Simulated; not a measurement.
# BeBr3: a trial structure relaxed, part 2 of 3

Where does BeBr3 go from the start given, TiAl3 (D0_22) type (I4/mmm, No. 139)?

DFT PBE, scalar-relativistic, plane waves, PAW.

**4. Relaxing again on a mesh for the new cell (candidate A)**

Input file input.yaml:

```yaml
crystal:
  lattice:
    - [-1.9596559673, 1.9596559673, 7.524268938]
    - [1.9596559673, -1.9596559673, 7.524268938]
    - [1.9596559673, 1.9596559673, -7.524268938]
  atoms:
    - { symbol: Be, position: [0.0, 0.0, 0.0] }
    - { symbol: Br, position: [0.5, 0.5, 0.0] }
    - { symbol: Br, position: [0.25, 0.75, 0.5] }
    - { symbol: Br, position: [0.75, 0.25, 0.5] }
basis:
  ecutwfc: 420
kpoints:
  mp_grid: { grid: [16, 16, 16] }
hamiltonian:
  xc: pbe
scf:
  occupations: { method: gaussian, width: 0.1 }
output:
  forces: true
  stress: true
  eigenvalues: true
relax:
  adjacent_minimum: "off"
  f_tol: 0.01
  max_steps: 80
  cell: { stress_tol: 0.05 }
```

The run is started by

```bash
$ dft run input.yaml --threads 1 --pin off --max-ram 2560MiB --backend cpu --events-out ev --progress --plain --runs-dir out
```

The log of the run:

```text
Warning: RAYON_NUM_THREADS=1 ignored (pool sized by the plan → 1); use --threads N
basis.fft_grid_basis auto: the FFT boxes are laid along the combinations [[1, 0, 1], [0, 1, 1], [0, 0, 1]] of the cell's own vectors, 3.919, 3.919 and 8.018 Å long. The dense box has 27×27×54 points. Along the cell's own vectors, as sized, it would have 54×54×54, 4.00 times as many. Of the 16 symmetry operations that the crystal satisfies within crystal.symmetry.tolerance (time reversal apart; of a slab, those that keep its plane) the dense box along the cell's own vectors carries 16, and the one as laid loses 12 of those. basis.fft_grid_basis: typed keeps the cell's own vectors: state it where this run's energies or levels are differenced outside the engine with another run's, or held beside a run that keeps those vectors.
Engine: dft, x86_64-unknown-linux-gnu
Pseudopotentials: kind: paw
Pseudopotential: Be, paw, valence charge 2, recommended cutoff 420 eV (normal), Be.paw
Pseudopotential: Br, paw, valence charge 7, recommended cutoff 420 eV (normal), Br.paw
Functional definition: PBE
  parameter kappa = 0.804
  parameter beta = 0.06672455060314922
  exchange = pbe_x(kappa = kappa, mu = beta*pi^2/3)
  correlation = pbe_c(beta = beta)
Crystal: 4 atoms, lattice volume = 115.580 Å³
Basis set: ecut = 420 eV, 2285 PW (Γ), FFT grids on a1+a3, a2+a3, a3, exchange–correlation on 54×54×108 points (8 copies of the dense FFT grid, shifted against one another)
Bands: 16, of which v1, the nominal top of the filled ones, is band 12 counted from 1 (11 counted from 0)
Symmetry: 16 space group operations
Space group: I4/mmm (ITA 139), of the structure as read, at distance tolerance 4.9e-5 Å
k-points: 349 of 4096
Non-local potential: Be, projectors of the file, l = 0: 2, l = 1: 2, l = 2: 1
Non-local potential: Br, projectors of the file, l = 0: 2, l = 1: 2, l = 2: 2
PAW form: soft (Blöchl's): semilocal exchange-correlation on the pseudo side does not see the compensation charge
PAW one-centre angular grid: Be, 110 points (default); XC on 64 Gauss nodes
PAW one-centre angular grid: Br, 110 points (default); XC on 64 Gauss nodes
Initial density: superposition of atomic densities (neutral atoms: chi_scale 0, normalization atom), corrected by the library's trained network
Initial wavefunctions: pseudopotential atomic-orbital guess
Functional: x = pbe(κ = 0.804, μ = 0.2195149727645171), c = pbe(β = 0.06672455060314922)
SCF iter   1: F=—  HF=-8440.632488 eV  |F-HF|=—  |Δ(HF+E_count)|=         —  Δρ=1.38e-3  dr2=8.42e-3  ethr=1.77e-3  ⟨swp⟩=7.5  Hψ=35713  notcnv=0
preconditioner: auto → Kerker (q_TF=auto, 2.085 Å⁻¹)  [metal: Δε(μ)=0.004 eV  Ē_g=8.952 eV  σ=0.100 eV  W_gap=0.02  n_scr=20 (ndim 8)  ℏωp=16.4 eV  f_vac=0.000  D(μ)=1.57/eV (n_scr^D=2)]
SCF iter   2: F=—  HF=-8440.632819 eV  |F-HF|=—  |Δ(HF+E_count)|=   3.31e-4  Δρ=8.02e-4  dr2=2.36e-3  ethr=3.66e-5  ⟨swp⟩=2.1  Hψ=10579  notcnv=0
SCF iter   3: F=—  HF=-8440.633153 eV  |F-HF|=—  |Δ(HF+E_count)|=   3.34e-4  Δρ=3.09e-4  dr2=3.83e-4  ethr=1.03e-5  ⟨swp⟩=2.3  Hψ=7365  notcnv=0
SCF iter   4: F=—  HF=-8440.633174 eV  |F-HF|=—  |Δ(HF+E_count)|=   2.09e-5  Δρ=9.52e-5  dr2=2.18e-5  ethr=1.66e-6  ⟨swp⟩=2.6  Hψ=9195  notcnv=0
SCF iter   5: F=—  HF=-8440.633152 eV  |F-HF|=—  |Δ(HF+E_count)|=   2.25e-5  Δρ=2.99e-5  dr2=1.37e-6  ethr=9.48e-8  ⟨swp⟩=2.1  Hψ=8301  notcnv=0
SCF iter   6: F=-8440.633156 eV  HF=-8440.633156 eV  |F-HF|=1.26e-7  |Δ(HF+E_count)|=   3.92e-6  Δρ=7.27e-6  dr2=9.68e-8  ethr=4.35e-10  ⟨swp⟩=6.0  Hψ=33688  notcnv=0
SCF 1 converged in 6 iterations: F = -8440.633156 eV  dr2 = 9.68e-8
relax step   1: F+E_penalty+E_count = -8440.63315604 eV  Δ(F+E_penalty+E_count) = +0.000e0 eV  max|allowed force component| = 4.758e-30 eV/Å  Δτ_max = 0.0000 Å  P = -0.043 GPa  Ω = 115.580 Å³  (6 SCF iters, dr2 threshold 1.00e-7 eV, accepted)
Crystal: 4 atoms, lattice volume = 115.248 Å³
Basis set: ecut = 420 eV, 2269 PW (Γ), FFT grids on a1+a3, a2+a3, a3, exchange–correlation on 54×54×108 points (8 copies of the dense FFT grid, shifted against one another)
Initial density: handed on by an earlier stage of this run
Initial wavefunctions: those handed on with the density
iter 1 solved again at ethr=7.88e-8 eV; its pass at ethr=3.10e-3 eV (dr2=1.81e-5 eV) is discarded
SCF iter   1: F=—  HF=-8440.633333 eV  |F-HF|=—  |Δ(HF+E_count)|=         —  Δρ=6.07e-5  dr2=1.64e-5  ethr=7.88e-8  ⟨swp⟩=3.0  Hψ=37675  notcnv=0
preconditioner: auto → Kerker (q_TF=auto, 2.086 Å⁻¹)  [metal: Δε(μ)=0.008 eV  Ē_g=8.936 eV  σ=0.100 eV  W_gap=0.04  n_scr=20 (ndim 8)  ℏωp=16.4 eV  f_vac=0.000  D(μ)=1.68/eV (n_scr^D=2)]
SCF iter   2: F=—  HF=-8440.633283 eV  |F-HF|=—  |Δ(HF+E_count)|=   4.97e-5  Δρ=2.95e-5  dr2=2.85e-6  ethr=7.12e-8  ⟨swp⟩=1.0  Hψ=5584  notcnv=0
SCF iter   3: F=—  HF=-8440.633283 eV  |F-HF|=—  |Δ(HF+E_count)|=   4.95e-7  Δρ=1.08e-5  dr2=2.77e-7  ethr=1.24e-8  ⟨swp⟩=1.0  Hψ=5584  notcnv=0
SCF iter   4: F=-8440.633283 eV  HF=-8440.633283 eV  |F-HF|=7.99e-9  |Δ(HF+E_count)|=   6.88e-8  Δρ=2.74e-6  dr2=1.28e-8  ethr=5.67e-11  ⟨swp⟩=4.5  Hψ=29282  notcnv=0
SCF 2 converged in 4 iterations: F = -8440.633283 eV  dr2 = 1.28e-8
relax step   2: F+E_penalty+E_count = -8440.63328260 eV  Δ(F+E_penalty+E_count) = -1.266e-4 eV  max|allowed force component| = 2.385e-18 eV/Å  Δτ_max = 0.0000 Å  P = -0.007 GPa  Ω = 115.248 Å³  energy of the carried Pulay correction = +2.045e-5 eV  (4 SCF iters, dr2 threshold 1.30e-8 eV, accepted)
Crystal: 4 atoms, lattice volume = 114.301 Å³
Basis set: ecut = 420 eV, 2261 PW (Γ), FFT grids on a1+a3, a2+a3, a3, exchange–correlation on 54×54×108 points (8 copies of the dense FFT grid, shifted against one another)
iter 1 solved again at ethr=5.66e-7 eV; its pass at ethr=3.10e-3 eV (dr2=1.30e-4 eV) is discarded
SCF iter   1: F=—  HF=-8440.633585 eV  |F-HF|=—  |Δ(HF+E_count)|=         —  Δρ=1.79e-4  dr2=4.05e-5  ethr=5.66e-7  ⟨swp⟩=3.0  Hψ=38855  notcnv=0
preconditioner: auto → Kerker (q_TF=auto, 2.089 Å⁻¹)  [metal: Δε(μ)=0.004 eV  Ē_g=8.970 eV  σ=0.100 eV  W_gap=0.02  n_scr=20 (ndim 8)  ℏωp=16.5 eV  f_vac=0.000  D(μ)=1.66/eV (n_scr^D=2)]
SCF iter   2: F=—  HF=-8440.633535 eV  |F-HF|=—  |Δ(HF+E_count)|=   5.01e-5  Δρ=1.03e-4  dr2=1.42e-5  ethr=1.76e-7  ⟨swp⟩=1.0  Hψ=5584  notcnv=0
SCF iter   3: F=—  HF=-8440.633537 eV  |F-HF|=—  |Δ(HF+E_count)|=   2.09e-6  Δρ=2.40e-5  dr2=1.39e-6  ethr=6.19e-8  ⟨swp⟩=2.8  Hψ=9402  notcnv=0
SCF iter   4: F=—  HF=-8440.633537 eV  |F-HF|=—  |Δ(HF+E_count)|=   4.90e-7  Δρ=7.92e-6  dr2=1.10e-7  ethr=6.05e-9  ⟨swp⟩=2.5  Hψ=9136  notcnv=0
SCF iter   5: F=-8440.633537 eV  HF=-8440.633537 eV  |F-HF|=6.00e-9  |Δ(HF+E_count)|=   1.34e-7  Δρ=1.64e-6  dr2=5.57e-9  ethr=3.74e-11  ⟨swp⟩=5.0  Hψ=30024  notcnv=0
SCF 3 converged in 5 iterations: F = -8440.633537 eV  dr2 = 5.57e-9
relax step   3: F+E_penalty+E_count = -8440.63353729 eV  Δ(F+E_penalty+E_count) = -2.547e-4 eV  max|allowed force component| = 2.819e-18 eV/Å  Δτ_max = 0.0000 Å  P = +0.025 GPa  Ω = 114.301 Å³  energy of the carried Pulay correction = +7.797e-5 eV  (5 SCF iters, dr2 threshold 8.60e-9 eV, accepted)
Initial wavefunctions: pseudopotential atomic-orbital guess (no wavefunctions were taken with the density)
iter 1 solved again at ethr=7.86e-7 eV; its pass at ethr=3.10e-3 eV (dr2=1.81e-4 eV) is discarded
SCF iter   1: F=—  HF=-8440.633505 eV  |F-HF|=—  |Δ(HF+E_count)|=         —  Δρ=5.63e-6  dr2=1.03e-8  ethr=7.86e-7  ⟨swp⟩=3.4  Hψ=52179  notcnv=0
eigensolver tolerance schedule: the retry pair's looser diagonalisation over-reported the residual by 17550.91 of it (diagonalisation noise at an unbounded share of the residual, at the tolerance the schedule requests for it); recorded, not acted on — ethr = c·dr2/N_el stays at c = 1.0e-1
preconditioner: auto → Kerker (q_TF=auto, 2.089 Å⁻¹)  [metal: Δε(μ)=0.002 eV  Ē_g=8.970 eV  σ=0.100 eV  W_gap=0.01  n_scr=20 (ndim 8)  ℏωp=16.5 eV  f_vac=0.000  D(μ)=1.65/eV (n_scr^D=2)]
SCF iter   2: F=—  HF=-8440.633457 eV  |F-HF|=—  |Δ(HF+E_count)|=   4.74e-5  Δρ=3.03e-6  dr2=3.65e-9  ethr=4.48e-11  ⟨swp⟩=3.8  Hψ=14392  notcnv=0
SCF iter   3: F=—  HF=-8440.633457 eV  |F-HF|=—  |Δ(HF+E_count)|=   1.70e-8  Δρ=6.43e-7  dr2=1.26e-9  ethr=1.59e-11  ⟨swp⟩=2.1  Hψ=8706  notcnv=0
SCF iter   4: F=—  HF=-8440.633457 eV  |F-HF|=—  |Δ(HF+E_count)|=  5.13e-10  Δρ=3.64e-7  dr2=1.97e-10  ethr=5.47e-12  ⟨swp⟩=2.7  Hψ=8137  notcnv=0
SCF iter   5: F=-8440.633457 eV  HF=-8440.633457 eV  |F-HF|=7.28e-12  |Δ(HF+E_count)|=  2.20e-10  Δρ=9.32e-8  dr2=2.09e-11  ethr=1.00e-12  ⟨swp⟩=4.2  Hψ=27474  notcnv=0
SCF 4 converged in 5 iterations: F = -8440.633457 eV  dr2 = 2.09e-11
relax step   4: F+E_penalty+E_count = -8440.63345718 eV  Δ(F+E_penalty+E_count) = +8.011e-5 eV  max|allowed force component| = 8.674e-19 eV/Å  Δτ_max = 0.0000 Å  P = +0.025 GPa  Ω = 114.301 Å³  stress off target by 4.16e-2 GPa  SCF on the basis re-selected at this cell (its energy is not comparable with the rows above)  (5 SCF iters)
basis re-selected at this cell: Δ(F+E_penalty+E_count) = +8.011e-5 eV, ΔP = +0.000 GPa vs the last step (what re-selecting the basis moved, of the pressure what is left beyond the Pulay correction that the steps carried, after the strain that the cell walked since its last selection, with what the two solves' SCF thresholds leave and, on support functions, any second-order correction that the steps lacked; it is no measure of the basis error at this ecutwfc). This SCF's stress stands 4.16e-2 GPa from its target on what of the cell is left free (relax.cell.stress_tol is 5.00e-2 GPa) and its largest allowed force component is 8.67e-19 eV/Å (relax.f_tol is 1.00e-2 eV/Å): within both
SCF converged after 5 iterations
Free energy (F): -8440.633457 eV
Harris-Foulkes:  -8440.633457 eV  (|F-HF|=7.28e-12)
Internal energy: -8440.625194 eV  (E = F + TS)
E sigma→0 (E₀):  -8440.629326 eV
Entropy (-TS):   -0.008263 eV (-2.066 meV/atom)
Fermi energy:    3.637649 eV
--- Per-component energies (eV) ---
  E_band       = -68.971240
  E_kinetic    = 407.908646
  E_local      = -774.863396  (includes V_loc(G=0)·N_el)
  E_nonlocal   = 216.685881
  E_hartree    = 220.263126
  E_xc         = -805.571491
  E_vxc        = -321.941502  (∫ρ·V_xc dr)
  E_paw        = -6800.461004  (= ΣΔE_a)
  E_vpaw       = -37.287110  (= ΣTr[D̂ρ^β])
  E_aug_tail   = -0.000000  (compensation charges beyond the density's cutoff)
  E_ewald      = -904.586955
  E_smearing   = -0.008263  (= −TS)
  E_closure    = 0.000000  (closes the sum)
  Σ components = -8440.633457   (vs F -8440.633457, Δ=0.00e0)
--- Forces (eV/Å), atoms counted from 1 ---
  atom   1  Be     0.00000000     0.00000000    -0.00000000
  atom   2  Br    -0.00000000     0.00000000     0.00000000
  atom   3  Br     0.00000000    -0.00000000     0.00000000
  atom   4  Br    -0.00000000     0.00000000     0.00000000
  max |Σ_I F_I| component: 1.10e-29 eV/Å
--- Stress (GPa, compression-positive) ---
        0.041590       0.000000      -0.000000
        0.000000       0.041590      -0.000000
       -0.000000      -0.000000      -0.008460
  P = ⅓ Tr σ = 0.0249 GPa (0.249 kbar)
--- Band table (eV; the first three rows and the last of 349) ---
  k-point 0: bands = ["-13.3307", "-12.3209", "-9.7040", "-1.4182", "-1.4182", "-1.3689", "-0.1092", "-0.1092", "0.5601", "2.0891", "2.5579", "4.4423", "4.4423", "6.6257", "8.5778", "8.6070"]
  k-point 1: bands = ["-13.2789", "-12.3064", "-9.8008", "-1.5042", "-1.3138", "-1.1936", "-0.3132", "-0.1892", "0.5840", "2.4108", "2.4870", "3.9547", "4.4798", "6.5699", "8.4775", "8.6967"]
  k-point 2: bands = ["-13.1267", "-12.2651", "-10.0568", "-1.7329", "-1.1538", "-0.7127", "-0.5584", "-0.4048", "0.6500", "2.2936", "2.7707", "3.1768", "4.5889", "6.4157", "7.4464", "8.6301"]
  k-point 348: bands = ["-13.3250", "-12.3300", "-9.7040", "-1.4249", "-1.4249", "-0.9176", "-0.1931", "-0.0970", "-0.0970", "2.3391", "2.5670", "4.4425", "4.4425", "6.2781", "8.3651", "8.9000"]
--- Relaxed structure (3 steps of the walk, 3 accepted, 1 SCFs on fresh bases) ---
  F+E_penalty+E_count = -8440.63345718 eV   max|allowed force component| = 8.674e-19 eV/Å   (the final SCF, on the basis selected at the relaxed cell)
  cell:  # Å, volume = 114.3012 Å³
    - [-1.9588645069898496, 1.9588645069898496, 7.447011964564697]
    - [1.9588645069898496, -1.9588645069898496, 7.447011964564697]
    - [1.9588645069898496, 1.9588645069898496, -7.447011964564697]
  atoms:
    - { symbol: Be, position: [-1.233859692184671e-34, -4.487371490079221e-34, -5.465268781097924e-34] }
    - { symbol: Br, position: [0.49999999999999994, 0.49999999999999994, 4.2835096054066216e-35] }
    - { symbol: Br, position: [0.24999999999999994, 0.75, 0.49999999999999994] }
    - { symbol: Br, position: [0.75, 0.24999999999999994, 0.49999999999999994] }
```

Wall time 2.3 min (1 thread of Intel Xeon Platinum 8259CL at 2.50GHz (Skylake/Cascade Lake), shared host); peak memory 0.86 GiB.

Step by step:

```
step  E - E(step 1) (eV/cell)  largest force component (eV/Å)  pressure (GPa)  volume (Å³)
   1                   0.0000                          0.0000           -0.04       115.58
   2                  -0.0001                          0.0000           -0.01       115.25
   3                  -0.0004                          0.0000            0.02       114.30
   4                  -0.0003                          0.0000            0.02       114.30
```

Step 1 is the start. Step 4 repeats the geometry before it on a plane-wave basis chosen anew for that cell, so its energy need not be comparable with the rows above.

Lengths and angles in the start's conventional setting:

|  | before | after | change |
| --- | --- | --- | --- |
| a (Å) | 3.919 | 3.918 | 0.0 % |
| b (Å) | 3.919 | 3.918 | 0.0 % |
| c (Å) | 15.049 | 14.894 | -1.0 % |
| volume (Å³/atom) | 28.90 | 28.58 | -1.1 % |
| shortest distance (Å) | 2.771 | 2.770 | 0.0 % |
| space group (0.01 Å) | I4/mmm | I4/mmm | same |

The run keeps the 16 symmetry operations of the start, so it could not have lowered the symmetry.

**5. Variant: dr2_threshold 1.0e-06, mixing.algorithm broyden, mixing.beta 0.7**

Input file input.yaml:

```yaml
crystal:
  lattice:
    - [-1.958864507, 1.958864507, 7.4470119646]
    - [1.958864507, -1.958864507, 7.4470119646]
    - [1.958864507, 1.958864507, -7.4470119646]
  atoms:
    - { symbol: Be, position: [0.0, 0.0, 0.0] }
    - { symbol: Br, position: [0.5, 0.5, 0.0] }
    - { symbol: Br, position: [0.25, 0.75, 0.5] }
    - { symbol: Br, position: [0.75, 0.25, 0.5] }
basis:
  ecutwfc: 420
kpoints:
  mp_grid: { grid: [16, 16, 16] }
hamiltonian:
  xc: pbe
scf:
  occupations: { method: gaussian, width: 0.1 }
  convergence: { dr2_threshold: 1.0e-06 }
  mixing: { algorithm: broyden, beta: 0.7 }
output:
  forces: true
  eigenvalues: true
  stress: true
```

The run is started by

```bash
$ dft run input.yaml --threads 1 --pin off --max-ram 2560MiB --backend cpu --events-out ev --progress --plain --runs-dir out
```

The log of the run (excerpt; [...] marks lines left out):

```text
Warning: scf.convergence.dr2_threshold = 1e-6 eV is looser than this run's default, which is 1e-7 eV or tighter. The error in the forces grows as the threshold's square root, so leave the key out unless less accurate forces are enough
Warning: output.stress: scf.convergence.dr2_threshold = 1e-6 eV is looser than the 4e-10 eV advised for a printed stress (1e-10 eV for each atom of the cell: 4). What an SCF threshold leaves in a stress goes as its square root, and in the free energy as the threshold itself, and one [...]
Warning: RAYON_NUM_THREADS=1 ignored (pool sized by the plan → 1); use --threads N
[...]
Pseudopotentials: kind: paw
[...]
Entropy (-TS):   -0.008264 eV (-2.066 meV/atom)
Fermi energy:    3.637724 eV
[...]
--- Forces (eV/Å), atoms counted from 1 ---
  atom   1  Be     0.00000000     0.00000000     0.00000000
  atom   2  Br     0.00000000     0.00000000     0.00000000
  atom   3  Br     0.00000000     0.00000000     0.00000000
  atom   4  Br     0.00000000    -0.00000000     0.00000000
[...]
--- Stress (GPa, compression-positive) ---
        0.041609       0.000000       0.000000
        0.000000       0.041609       0.000000
        0.000000       0.000000      -0.008571
  P = ⅓ Tr σ = 0.0249 GPa (0.249 kbar)
--- Band table (eV; the first three rows and the last of 349) ---
  k-point 0: bands = ["-13.3306", "-12.3209", "-9.7039", "-1.4181", "-1.4181", "-1.3688", "-0.1092", "-0.1092", "0.5601", "2.0892", "2.5580", "4.4424", "4.4424", "6.6259", "8.5779", "8.6072"]
[...]
```

It took 32 s on 1 thread of Intel Xeon Platinum 8259CL at 2.50GHz (Skylake/Cascade Lake), shared host; peak memory 0.78 GiB.

```tsv
run	ending	energy change	pressure (GPa)	gap (eV)	force (eV/Å)	cycles	time
step 4	converged	0	0.0	0.00	0.00	-	2.3 min
variant	converged	0.0 meV/atom	0.0	0.00	0.00	6	32 s
```

Same state: the changed convergence setting and mixing leaves the energy within 0.5 meV/atom.

**6. Reference for the rattle test (candidate A)**

Input file input.yaml:

```yaml
crystal:
  lattice:
    - [0.0, -3.917729014, 0.0]
    - [7.835458028, 0.0, 0.0]
    - [-1.958864507, 1.958864507, 7.4470119646]
  atoms:
    - { symbol: Be, position: [0.0, 0.5, 1.0] }
    - { symbol: Be, position: [0.0, 0.0, 0.0] }
    - { symbol: Br, position: [0.5, 0.25, 1.0] }
    - { symbol: Br, position: [0.5, 0.75, 1.0] }
    - { symbol: Br, position: [0.25, 0.375, 0.5] }
    - { symbol: Br, position: [0.25, 0.875, 0.5] }
    - { symbol: Br, position: [0.75, 0.125, 0.5] }
    - { symbol: Br, position: [0.75, 0.625, 0.5] }
basis:
  ecutwfc: 420
kpoints:
  mp_grid: { grid: [6, 4, 6] }
hamiltonian:
  xc: pbe
scf:
  occupations: { method: gaussian, width: 0.1 }
output:
  forces: true
  stress: true
  eigenvalues: true
```

The run is started by

```bash
$ dft run input.yaml --threads 1 --pin off --max-ram 2560MiB --backend cpu --events-out ev --progress --plain --runs-dir out
```

The log of the run (excerpt; [...] marks lines left out):

```text
[...]
SCF converged after 7 iterations
Free energy (F): -16881.188311 eV
[...]
E sigma→0 (E₀):  -16881.171276 eV
Entropy (-TS):   -0.034070 eV (-4.259 meV/atom)
Fermi energy:    3.683297 eV
[...]
--- Forces (eV/Å), atoms counted from 1 ---
  atom   1  Be     0.00000000    -0.00000000     0.00000000
  atom   2  Be     0.00000000    -0.00000000     0.00000000
  atom   3  Br     0.00000000     0.00000000     0.00000000
[...]
  atom   5  Br     0.00000046     0.00000000     0.00160771
  atom   6  Br     0.00000046     0.00000000     0.00160771
  atom   7  Br    -0.00000046     0.00000000    -0.00160771
  atom   8  Br    -0.00000046     0.00000000    -0.00160771
[...]
--- Stress (GPa, compression-positive) ---
        0.382844       0.000000       0.000011
        0.000000      -0.006570       0.000000
        0.000011       0.000000       0.113699
  P = ⅓ Tr σ = 0.1633 GPa (1.633 kbar)
--- Band table (eV; the first three rows and the last of 47) ---
[...]
```

It took 16 s on 1 thread of Intel Xeon Platinum 8259CL at 2.50GHz (Skylake/Cascade Lake), shared host; peak memory 0.61 GiB.

The cell is 2 times the relaxed one, so that distortions of longer period can show.

(Part 2 of 3 ends here.)
